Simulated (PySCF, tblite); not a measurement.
# C₃H₆S: metal-cation adducts

What do calculations give for the metal-cation adducts of C₃H₆S (`SC1CC1`)?

Programs: tblite 0.8.0 and PySCF 2.14.0, with routines of our own; each step states its level. All values are computed. Atoms count from 0.

## 1. The starting structure

10 atoms, charge 0, multiplicity 1; geometry from: start built from the parent or by distance geometry.

## 2. Relaxing the molecule with GFN2-xTB

What the job is given:

```
{"job": {"kind": "relax", "xc": "GFN2-xTB", "basis": "xTB"}, "charge": 0, "multiplicity": 1}
S      1.604000    -1.092300    -0.662300
C      0.221500    -0.506200     0.348300
C     -1.111000    -0.261700    -0.195500
C     -0.209800     0.921200     0.046600
H      2.708100    -0.277700    -0.351300
H      0.255900    -0.848400     1.426900
H     -1.989200    -0.297400     0.497700
H     -1.307700    -0.518400    -1.261700
H      0.164900     1.378600    -0.877000
H     -0.319000     1.511600     0.983300
```

Started as:

```
OMP_NUM_THREADS=1 python redox_run.py task.json out
```

The driver reads the jobs from task.json and runs them one after another.

The log of the run:

```text
step      E/eV     max force
  0    -344.90454    1.961
  1    -345.06564    1.081
  2    -345.15664    0.738
  3    -345.21081    0.591
  4    -345.25685    0.666
  5    -345.29874    0.656
  6    -345.32044    0.362
  7    -345.32946    0.220
  8    -345.33465    0.186
  9    -345.33814    0.157
 10    -345.34027    0.117
 11    -345.34130    0.081
 12    -345.34209    0.085
 13    -345.34310    0.104
 14    -345.34432    0.123
 15    -345.34544    0.108
 16    -345.34624    0.071
 17    -345.34680    0.063
 18    -345.34728    0.078
 19    -345.34778    0.096
 20    -345.34826    0.077
 21    -345.34860    0.057
 22    -345.34877    0.027
 23    -345.34884    0.027
 24    -345.34890    0.025
 25    -345.34897    0.030
 26    -345.34905    0.031
 27    -345.34912    0.022
 28    -345.34918    0.021
 29    -345.34922    0.015
 30    -345.34924    0.011
 31    -345.34926    0.011
 32    -345.34927    0.011
 33    -345.34929    0.014
 34    -345.34931    0.014
 35    -345.34933    0.014
 36    -345.34935    0.016
 37    -345.34937    0.017
 38    -345.34940    0.016
 39    -345.34944    0.018
 40    -345.34948    0.015
 41    -345.34951    0.017
 42    -345.34954    0.021
 43    -345.34959    0.023
 44    -345.34966    0.023
 45    -345.34971    0.020
 46    -345.34974    0.013
 47    -345.34975    0.011
 48    -345.34977    0.012
 49    -345.34979    0.013
 50    -345.34981    0.013
 51    -345.34983    0.008
```

The steps of the relaxation: (not every step is listed)

| step | energy from step 0 (eV) | largest force (eV/Å) |
| --- | --- | --- |
| 0 | 0.0000 | 1.9610 |
| 1 | -0.1611 | 1.0810 |
| 2 | -0.2521 | 0.7377 |
| 3 | -0.3063 | 0.5907 |
| 4 | -0.3523 | 0.6658 |
| 5 | -0.3942 | 0.6558 |
| 6 | -0.4159 | 0.3621 |
| 7 | -0.4249 | 0.2196 |
| 8 | -0.4301 | 0.1861 |
| 11 | -0.4368 | 0.0807 |
| 14 | -0.4398 | 0.1229 |
| 17 | -0.4423 | 0.0635 |
| 20 | -0.4437 | 0.0771 |
| 23 | -0.4443 | 0.0270 |
| 26 | -0.4445 | 0.0312 |
| 29 | -0.4447 | 0.0151 |
| 32 | -0.4447 | 0.0107 |
| 35 | -0.4448 | 0.0142 |
| 38 | -0.4449 | 0.0162 |
| 41 | -0.4450 | 0.0173 |
| 44 | -0.4451 | 0.0234 |
| 46 | -0.4452 | 0.0128 |
| 47 | -0.4452 | 0.0111 |
| 48 | -0.4452 | 0.0124 |
| 49 | -0.4452 | 0.0132 |
| 50 | -0.4453 | 0.0132 |
| 51 | -0.4453 | 0.0078 |

Close pairs (by a distance rule), those that changed most:

| bond | before (Å) | after (Å) | change (Å) |
| --- | --- | --- | --- |
| S0–H4 | 1.407 | 1.333 | -0.074 |
| C1–H5 | 1.132 | 1.082 | -0.051 |
| C2–H6 | 1.119 | 1.079 | -0.040 |
| C1–C2 | 1.460 | 1.495 | +0.036 |
| C2–H7 | 1.114 | 1.079 | -0.035 |
| C3–H9 | 1.113 | 1.080 | -0.033 |
| C1–C3 | 1.521 | 1.497 | -0.025 |
| C3–H8 | 1.097 | 1.079 | -0.017 |

The next job starts from the end point, and lists it.

## 3. Infrared spectrum with GFN2-xTB

What the job is given:

```
{"job": {"kind": "ir", "xc": "GFN2-xTB", "basis": "xTB"}, "charge": 0, "multiplicity": 1}
S      1.530421    -1.162486    -0.729770
C      0.284215    -0.439381     0.355343
C     -1.090225    -0.240529    -0.199170
C     -0.215683     0.942961     0.073698
H      2.547736    -0.422070    -0.288748
H      0.394290    -0.767228     1.380074
H     -1.931551    -0.431306     0.449354
H     -1.259429    -0.516718    -1.228675
H      0.201822     1.466589    -0.772833
H     -0.443829     1.579476     0.915672
```

The log of the run:

```text
mode    cm-1     km/mol
  1     158.3     41.99
  2     285.3      2.07
  3     303.0      3.00
  4     652.7      1.49
  5     795.2      0.80
  6     804.6      2.00
  7     870.5      8.06
  8     980.4      2.58
  9    1000.2      1.29
 10    1048.1      0.14
 11    1068.8      0.65
 12    1078.3      2.17
 13    1083.9      0.46
 14    1147.5      0.18
 15    1213.2     28.78
 16    1322.6      3.88
 17    1428.6      1.37
 18    1473.0      3.83
 19    2414.6    136.54
 20    3043.3     14.22
 21    3085.1     16.14
 22    3092.2     10.52
 23    3097.8      5.22
 24    3113.3     41.18
ZPE 206.718  H(298)-E 222.102  G(298)-E 133.950 kJ/mol  S 295.66 J/(mol K)
```

Which atoms move in the most intense modes:

| cm⁻¹ | km/mol | atoms |
| --- | --- | --- |
| 158 | 42.0 | H4 92 % |
| 870 | 8.1 | H4 31 %, H9 16 %, H5 15 %, H6 11 % |
| 1213 | 28.8 | H5 66 %, C1 11 % |
| 2415 | 136.5 | H4 97 % |
| 3043 | 14.2 | H5 91 % |
| 3085 | 16.1 | H9 80 %, H8 11 % |
| 3092 | 10.5 | H6 72 %, H7 12 %, H8 10 % |
| 3113 | 41.2 | H7 37 %, H8 23 %, H6 19 % |

## 4. Single point (C3H6S): M06-2X/def2-TZVP

Geometry: GFN2-xTB.

The job, as its differences from that of step 3:

```diff
@@ -1,2 +1,2 @@
-{"job": {"kind": "ir", "xc": "GFN2-xTB", "basis": "xTB"}, "charge": 0, "multiplicity": 1}
+{"job": {"kind": "sp", "xc": "M06-2X", "basis": "def2-TZVP", "grid": 3}, "charge": 0, "multiplicity": 1}
 S      1.530421    -1.162486    -0.729770
```

The log of the run:

```text
coarse grid: 36688 points
cycle   1  E = -516.0447067098  dE =  6.602e-01  |g| = 2.550e-01  |ddm| = 2.233e+00
cycle   2  E = -516.0583012863  dE = -1.359e-02  |g| = 1.700e-01  |ddm| = 4.670e-01
cycle   3  E = -516.0652239170  dE = -6.923e-03  |g| = 4.021e-02  |ddm| = 1.889e-01
cycle   4  E = -516.0655910417  dE = -3.671e-04  |g| = 1.280e-02  |ddm| = 3.977e-02
cycle   5  E = -516.0656328241  dE = -4.178e-05  |g| = 3.434e-03  |ddm| = 1.444e-02
cycle   6  E = -516.0656355421  dE = -2.718e-06  |g| = 1.037e-03  |ddm| = 3.937e-03
final grid: 120088 points
cycle   7  E = -516.0658555540  dE = -6.018e-06  |g| = 1.453e-03  |ddm| = 1.412e-02
cycle   8  E = -516.0658556937  dE = -1.397e-07  |g| = 9.507e-04  |ddm| = 1.859e-03
cycle   9  E = -516.0658558551  dE = -1.614e-07  |g| = 2.453e-04  |ddm| = 9.199e-04
cycle  10  E = -516.0658558694  dE = -1.437e-08  |g| = 6.296e-05  |ddm| = 2.152e-04
cycle  11  E = -516.0658558705  dE = -1.053e-09  |g| = 1.309e-05  |ddm| = 8.759e-05
converged SCF energy = -516.0658558705
```

Run time: 39 s. Hardware: 1 thread of Intel Xeon at 2.50GHz, shared host; peak memory 0.58 GiB.

## 5. Relaxing the molecule with GFN2-xTB

This step treats C₃H₆AlS+, `SC1CC1.[Al+]`.

What the job is given:

```
{"job": {"kind": "relax", "xc": "GFN2-xTB", "basis": "xTB"}, "charge": 1, "multiplicity": 1}
S      1.546700    -1.168600    -0.735100
C      0.273500    -0.430700     0.332300
C     -1.072800    -0.248100    -0.196000
C     -0.218200     0.957600     0.053100
H      2.544500    -0.425900    -0.277400
H      0.383300    -0.769000     1.371300
H     -1.931100    -0.425500     0.438300
H     -1.248000    -0.507700    -1.223700
H      0.210800     1.459800    -0.774100
H     -0.453200     1.576800     0.921000
Al     2.105800    -3.281500    -1.641300
```

The log of the run:

```text
step      E/eV     max force
  0    -361.12032    1.604
  1    -361.16808    0.452
  2    -361.17863    0.319
  3    -361.18947    0.284
  4    -361.19462    0.264
  5    -361.20127    0.202
  6    -361.20672    0.233
  7    -361.21181    0.227
  8    -361.21652    0.232
  9    -361.22149    0.204
 10    -361.22636    0.202
 11    -361.23131    0.233
 12    -361.23738    0.284
 13    -361.24466    0.274
 14    -361.25116    0.233
 15    -361.25630    0.207
 16    -361.26108    0.210
 17    -361.26621    0.243
 18    -361.27199    0.262
 19    -361.27726    0.212
 20    -361.28135    0.174
 21    -361.28464    0.188
 22    -361.28783    0.163
 23    -361.29081    0.178
 24    -361.29320    0.119
 25    -361.29514    0.128
 26    -361.29724    0.135
 27    -361.29984    0.205
 28    -361.30296    0.241
 29    -361.30637    0.199
 30    -361.30958    0.152
 31    -361.31205    0.137
 32    -361.31395    0.112
 33    -361.31573    0.127
 34    -361.31748    0.119
 35    -361.31914    0.121
 36    -361.32058    0.129
 37    -361.32171    0.130
 38    -361.32270    0.090
 39    -361.32340    0.046
 40    -361.32358    0.030
 41    -361.32366    0.023
 42    -361.32371    0.021
 43    -361.32376    0.017
 44    -361.32379    0.017
 45    -361.32382    0.013
 46    -361.32385    0.016
 47    -361.32389    0.020
 48    -361.32395    0.020
 49    -361.32400    0.017
 50    -361.32403    0.017
 51    -361.32406    0.018
 52    -361.32410    0.022
 53    -361.32418    0.033
 54    -361.32428    0.040
 55    -361.32438    0.029
 56    -361.32443    0.016
 57    -361.32445    0.016
 58    -361.32447    0.015
 59    -361.32451    0.025
 60    -361.32457    0.030
 61    -361.32463    0.020
 62    -361.32466    0.013
 63    -361.32467    0.010
 64    -361.32468    0.010
```

Along the way: (not every step is listed)

| step | energy from step 0 (eV) | largest force (eV/Å) |
| --- | --- | --- |
| 0 | 0.0000 | 1.6039 |
| 1 | -0.0478 | 0.4524 |
| 2 | -0.0583 | 0.3193 |
| 3 | -0.0691 | 0.2839 |
| 4 | -0.0743 | 0.2639 |
| 5 | -0.0810 | 0.2015 |
| 6 | -0.0864 | 0.2328 |
| 7 | -0.0915 | 0.2274 |
| 8 | -0.0962 | 0.2325 |
| 13 | -0.1243 | 0.2737 |
| 18 | -0.1517 | 0.2624 |
| 23 | -0.1705 | 0.1780 |
| 28 | -0.1826 | 0.2413 |
| 33 | -0.1954 | 0.1271 |
| 38 | -0.2024 | 0.0905 |
| 43 | -0.2034 | 0.0166 |
| 48 | -0.2036 | 0.0204 |
| 53 | -0.2039 | 0.0334 |
| 58 | -0.2042 | 0.0153 |
| 59 | -0.2042 | 0.0255 |
| 60 | -0.2043 | 0.0298 |
| 61 | -0.2043 | 0.0205 |
| 62 | -0.2043 | 0.0129 |
| 63 | -0.2044 | 0.0102 |
| 64 | -0.2044 | 0.0099 |

Distances of close pairs at the start and the end, largest changes first:

| bond | before (Å) | after (Å) | change (Å) |
| --- | --- | --- | --- |
| S0–Al10 | 2.366 | 2.268 | -0.098 |
| S0–C1 | 1.818 | 1.858 | +0.040 |
| C1–C2 | 1.458 | 1.490 | +0.032 |
| S0–H4 | 1.325 | 1.352 | +0.027 |
| C3–H8 | 1.059 | 1.079 | +0.021 |
| C1–H5 | 1.098 | 1.078 | -0.021 |
| C3–H9 | 1.092 | 1.080 | -0.012 |
| C1–C3 | 1.499 | 1.490 | -0.009 |

The next job starts from the end point, and lists it.

## 6. Harmonic vibrations with GFN2-xTB

What the job is given:

```
{"job": {"kind": "ir", "xc": "GFN2-xTB", "basis": "xTB"}, "charge": 1, "multiplicity": 1}
S      1.371588    -1.441200    -0.563421
C      0.165500    -0.462733     0.456729
C     -1.168274    -0.188246    -0.148119
C     -0.169271     0.916622     0.004459
H      2.490952    -0.723418    -0.319060
H      0.277623    -0.725397     1.495800
H     -2.027325    -0.226839     0.504020
H     -1.366105    -0.555188    -1.143631
H      0.303058     1.299327    -0.887465
H     -0.314780     1.663114     0.770646
Al     2.578348    -2.818965    -1.901416
```

The log of the run:

```text
mode    cm-1     km/mol
  1      55.5      0.73
  2      93.5      1.27
  3     154.4     46.54
  4     255.2      5.10
  5     291.6      2.34
  6     382.4     11.62
  7     566.5      3.78
  8     727.0      2.23
  9     772.6      0.96
 10     834.6      5.31
 11     939.7      3.87
 12     999.4      3.36
 13    1021.7      0.80
 14    1039.0      0.27
 15    1081.6      9.66
 16    1083.7      2.60
 17    1129.6      1.52
 18    1160.8     50.96
 19    1313.1      1.55
 20    1413.3     13.80
 21    1457.7     11.92
 22    2202.9     31.47
 23    3092.0      1.10
 24    3096.1      4.09
 25    3100.1      2.12
 26    3104.0      0.17
 27    3119.8      0.88
ZPE 206.283  H(298)-E 227.090  G(298)-E 124.451 kJ/mol  S 344.25 J/(mol K)
```

The strongest bands and the atoms that carry them (share of the mass-weighted mode):

| cm⁻¹ | km/mol | atoms |
| --- | --- | --- |
| 154 | 46.5 | H4 89 % |
| 382 | 11.6 | Al10 43 %, C1 23 %, S0 21 % |
| 835 | 5.3 | H5 34 %, H9 17 %, H6 16 % |
| 1082 | 9.7 | H9 31 %, H8 29 %, C3 20 %, H6 13 % |
| 1161 | 51.0 | H5 67 %, C1 11 % |
| 1413 | 13.8 | H8 24 %, H9 23 %, H7 22 %, H6 21 % |
| 1458 | 11.9 | C2 18 %, C3 17 %, H7 16 %, H6 16 % |
| 2203 | 31.5 | H4 97 % |

## 7. Single point (C3H6AlS+): M06-2X/def2-TZVP

Geometry: GFN2-xTB.

The job, as its differences from that of step 6:

```diff
@@ -1,2 +1,2 @@
-{"job": {"kind": "ir", "xc": "GFN2-xTB", "basis": "xTB"}, "charge": 1, "multiplicity": 1}
+{"job": {"kind": "sp", "xc": "M06-2X", "basis": "def2-TZVP", "grid": 3}, "charge": 1, "multiplicity": 1}
 S      1.371588    -1.441200    -0.563421
```

The log of the run:

```text
coarse grid: 43040 points
cycle   1  E = -758.1903807759  dE =  1.037e+00  |g| = 2.950e-01  |ddm| = 2.329e+00
cycle   2  E = -758.2137910394  dE = -2.341e-02  |g| = 1.864e-01  |ddm| = 8.482e-01
cycle   3  E = -758.2220589293  dE = -8.268e-03  |g| = 5.188e-02  |ddm| = 1.914e-01
cycle   4  E = -758.2227080778  dE = -6.491e-04  |g| = 1.330e-02  |ddm| = 5.351e-02
cycle   5  E = -758.2227469632  dE = -3.889e-05  |g| = 3.124e-03  |ddm| = 1.563e-02
cycle   6  E = -758.2227496644  dE = -2.701e-06  |g| = 1.041e-03  |ddm| = 4.361e-03
final grid: 139264 points
cycle   7  E = -758.2223343754  dE = -9.035e-06  |g| = 1.702e-03  |ddm| = 2.122e-02
cycle   8  E = -758.2223345158  dE = -1.404e-07  |g| = 1.359e-03  |ddm| = 2.562e-03
cycle   9  E = -758.2223349032  dE = -3.874e-07  |g| = 3.227e-04  |ddm| = 1.081e-03
cycle  10  E = -758.2223349289  dE = -2.570e-08  |g| = 7.997e-05  |ddm| = 3.074e-04
cycle  11  E = -758.2223349309  dE = -2.042e-09  |g| = 2.821e-05  |ddm| = 1.219e-04
converged SCF energy = -758.2223349309
```

Wall time 64 s (1 thread of Intel Xeon at 2.50GHz, shared host); peak memory 0.66 GiB.

(Part 1 of 3 ends here.)
